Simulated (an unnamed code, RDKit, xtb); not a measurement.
# C6H6ClNO: which of the isomers drawn lies lowest?, part 2 of 2

Which of a sample of isomers of C6H6ClNO is the most stable in the gas at 298.15 K, and what are its properties? The sample is small against all isomers, and the most stable one of this formula need not be in it.

xtb, the unnamed code and PySCF; isolated molecules. The steps go on from the part before.

## (10) c084a at MP2/def2-TZVPP

The input, input.yaml:

```yaml
crystal:
  periodic: [false, false, false]
  atoms:
    - symbol: C
      position_ang: [-3.393107, 0.184423, 0.249210]
    - symbol: C
      position_ang: [-1.538847, -0.926849, -0.666937]
    - symbol: C
      position_ang: [-0.572927, -1.039795, -1.684171]
    - symbol: C
      position_ang: [0.349131, -2.064833, -1.593042]
    - symbol: C
      position_ang: [0.280087, -2.937533, -0.500152]
    - symbol: C
      position_ang: [-0.712920, -2.739984, 0.451486]
    - symbol: Cl
      position_ang: [1.407600, -4.237662, -0.334550]
    - symbol: "N"
      position_ang: [-1.601508, -1.751670, 0.363100]
    - symbol: O
      position_ang: [-2.423212, 0.068629, -0.769318]
    - symbol: H
      position_ang: [-4.014792, -0.721692, 0.314247]
    - symbol: H
      position_ang: [-2.923779, 0.344498, 1.232018]
    - symbol: H
      position_ang: [-4.012330, 1.049094, -0.019109]
    - symbol: H
      position_ang: [-0.571005, -0.328188, -2.510658]
    - symbol: H
      position_ang: [1.120732, -2.200432, -2.353265]
    - symbol: H
      position_ang: [-0.786406, -3.409724, 1.314586]
basis:
  gaussian: {orbitals: def2-TZVPP}
correlation: {method: mp2, frozen_orbitals: {O: 1, "N": 1, C: 1, H: 0, Cl: 5}}
```

On the command line:

```
$ dft run input.yaml --threads 4 --pin off --max-ram 7830MiB --events-out events.jsonl --progress --plain --runs-dir runs
```

Log:

```text
Warning: RAYON_NUM_THREADS=4 ignored (pool sized by the plan → 4); use --threads N
Functional definition: HF
  name "HF"
  exchange = exact_x
  correlation = 0
2292 factors; integrals over basis functions are off by at most 1.0e-3 eV
mean field evaluation 1: about -22298.7035 eV, gradient 4.1e1 eV
mean field evaluation 2: about -22299.2777 eV, gradient 4.1e1 eV
mean field evaluation 4: about -22303.7378 eV, gradient 5.9e0 eV
mean field evaluation 8: about -22303.8402 eV, gradient 4.5e-1 eV
mean field evaluation 16: about -22303.8412 eV, gradient 2.2e-6 eV
mean field -22303.84117802 eV, -819.6510452056 hartree, gradient 2.2e-6 eV, S^2 0.000000; 0 other end points of the search recorded, 0 dependent functions left out; unrestricted orbitals would lower it
13 core orbitals not correlated: weight in the atoms' cores, before any rotation towards them, 1.000 or more for the frozen orbitals, at most 0.000 for the correlated occupied ones
reference -22303.84117802 eV, -819.6510452056 hartree; 24, 24 occupied and 337, 337 virtual orbitals, 2292 factors
second order -42.66766434 eV of doubles, -0.00000000 eV of singles
Total energy: -22346.50884236 eV, -821.2190529489 hartree
```

Wall time 15 s (4 threads of Arm Neoverse V1, shared host); peak memory 1.5 GiB.

## (11) c537a at CCSD(T)/def2-SVP

The input, input.yaml:

```yaml
crystal:
  periodic: [false, false, false]
  atoms:
    - symbol: C
      position_ang: [-3.014308, 0.692640, -0.153722]
    - symbol: C
      position_ang: [-1.873615, -0.000514, -0.028062]
    - symbol: C
      position_ang: [-1.633687, -1.320701, -0.548032]
    - symbol: C
      position_ang: [-2.089135, -3.142805, -1.576860]
    - symbol: C
      position_ang: [-0.551075, -2.166071, -0.514009]
    - symbol: C
      position_ang: [0.785301, -1.964160, 0.109234]
    - symbol: Cl
      position_ang: [-3.066272, -4.206029, -2.459883]
    - symbol: N
      position_ang: [-0.876955, -3.329212, -1.184558]
    - symbol: O
      position_ang: [-2.624185, -1.967014, -1.240269]
    - symbol: H
      position_ang: [-3.874452, 0.278431, -0.685391]
    - symbol: H
      position_ang: [-3.112549, 1.692113, 0.273507]
    - symbol: H
      position_ang: [-1.023831, 0.432230, 0.508642]
    - symbol: H
      position_ang: [0.710467, -1.822504, 1.198585]
    - symbol: H
      position_ang: [1.301231, -1.085422, -0.307451]
    - symbol: H
      position_ang: [1.405738, -2.849158, -0.079710]
basis:
  gaussian:
    orbitals: def2-SVP
correlation:
  method: ccsd_t
  frozen_orbitals: {O: 1, "N": 1, C: 1, H: 0, Cl: 5}
```

On the command line:

```
$ dft run input.yaml --threads 4 --pin off --max-ram 7830MiB --events-out events.jsonl --progress --plain --runs-dir runs
```

Log (excerpt; [...] marks lines left out):

```text
Warning: RAYON_NUM_THREADS=4 ignored (pool sized by the plan → 4); use --threads N
[... 2 set-up lines as earlier in the session ...]
[...]
1623 factors; integrals over basis functions are off by at most 1.4e-3 eV
[...]
mean field -22287.60459419 eV, -819.0543617556 hartree, gradient 2.4e-6 eV, S^2 0.000000; 1 other end points of the search recorded, 0 dependent functions left out; unrestricted orbitals would lower it
13 core orbitals not correlated: weight in the atoms' cores, before any rotation towards them, 1.000 or more for the frozen orbitals, at most 0.000 for the correlated occupied ones
reference -22287.60459419 eV, -819.0543617556 hartree; 24, 24 occupied and 123, 123 virtual orbitals, 1623 factors
second order -34.45562318 eV of doubles, -0.00000000 eV of singles
cycle   1  -34.70546356 eV  change   -2.5e-1 eV  update   1.4e-1
[...]
cycle  10  -35.89147875 eV  change    1.4e-5 eV  update   2.1e-5
perturbative correction -1.40734777 eV, -0.0517190765 hartree
Total energy: -22324.90342071 eV, -820.4250683481 hartree
```

Wall time 64 s (4 threads of Arm Neoverse V1, shared host); peak memory 1.8 GiB.

For c084a, c537a the log finds that unrestricted Hartree-Fock orbitals lie lower, a sign to watch the closed-shell reference there.

## (12) Putting it together

Energies in kcal/mol from c084a; G adds the thermal terms to the CCSD(T)/def2-SVP + MP2/def2-TZVPP - MP2/def2-SVP energy. The columns left of the relaxed level are at the tight-binding geometries.

```tsv
label	SMILES	spin	GFN2-xTB	HF/STO-3G	r2SCAN-D4/def2-SVP	PBE0-D3(BJ)/def2-SVP	HF/def2-SVP	MP2/def2-SVP	CCSD(T)/def2-SVP + MP2/def2-TZVPP - MP2/def2-SVP	G	share at equilibrium	T1
c084a	COc1ccc(Cl)cn1	singlet	0.0	0.0	0.0	0.0	0.0	0.0	0.0	0.0	100.0 %	0.013
c537a	C=Cc1oc(Cl)nc1C	singlet	10.5	18.1	16.0	15.9	19.6	14.0	14.0	12.7	< 0.1 %	0.012
c332b	C=CCc1cnc(Cl)o1	singlet	19.1	26.0	27.5	25.1	26.2	21.9	20.8	20.1	< 0.1 %	0.012
```

Lowest found: c084a, `COc1ccc(Cl)cn1`, a singlet. Bond lengths: C2–C3 1.407 Å, C3–C4 1.382 Å, C4–C5 1.400 Å, C5–C6 1.389 Å, C5–Cl7 1.729 Å, C2–N8 1.321 Å, C6–N8 1.332 Å, C1–O9 1.411 Å, C2–O9 1.335 Å, C1–H10 1.101 Å, C1–H11 1.101 Å, C1–H12 1.097 Å, C3–H13 1.091 Å, C4–H14 1.092 Å, C6–H15 1.095 Å. Some angles: C2–C3–C4 118.0°, C3–C2–N8 123.1°, C3–C2–O9 117.3°, N8–C2–O9 119.6°, C3–C4–C5 118.7°, C4–C5–C6 118.8°, C4–C5–Cl7 120.7°, C6–C5–Cl7 120.5°, C5–C6–N8 122.5°, C2–N8–C6 118.9°.

```xyz
15

C    -3.3931    0.1844    0.2492
C    -1.5388   -0.9268   -0.6669
C    -0.5729   -1.0398   -1.6842
C     0.3491   -2.0648   -1.5930
C     0.2801   -2.9375   -0.5002
C    -0.7129   -2.7400    0.4515
Cl    1.4076   -4.2377   -0.3346
N    -1.6015   -1.7517    0.3631
O    -2.4232    0.0686   -0.7693
H    -4.0148   -0.7217    0.3142
H    -2.9238    0.3445    1.2320
H    -4.0123    1.0491   -0.0191
H    -0.5710   -0.3282   -2.5107
H     1.1207   -2.2004   -2.3533
H    -0.7864   -3.4097    1.3146
```

## (13) Results

What follows sums up all 2 parts.

| quantity | value |
| --- | --- |
| lowest structure found | COc1ccc(Cl)cn1, singlet |
| next finalist | C=Cc1oc(Cl)nc1C, singlet, 12.7 kcal/mol higher in G |
| share at equilibrium, among the finalists | 100.0 % |
| funnel | 34 starts, 34 minima at GFN2-xTB, 7 screening runs, 3 relaxed, 3 ranked |

What this shows: `COc1ccc(Cl)cn1` comes out lowest. The margin of 12.7 kcal/mol over the next finalist is beyond the usual error of the last level; it says nothing of structures that weren't ranked. GFN2-xTB, HF/STO-3G, r2SCAN-D4/def2-SVP, PBE0-D3(BJ)/def2-SVP, HF/def2-SVP and MP2/def2-SVP already put its bonding pattern lowest among the structures in one piece. One minimum inside the window was never screened. Lowest found is not proven lowest: the search is finite, and each finalist counts with one conformer. Only 14 drawn patterns were tried, so whole families of isomers are missing, and the result ranks this sample alone.
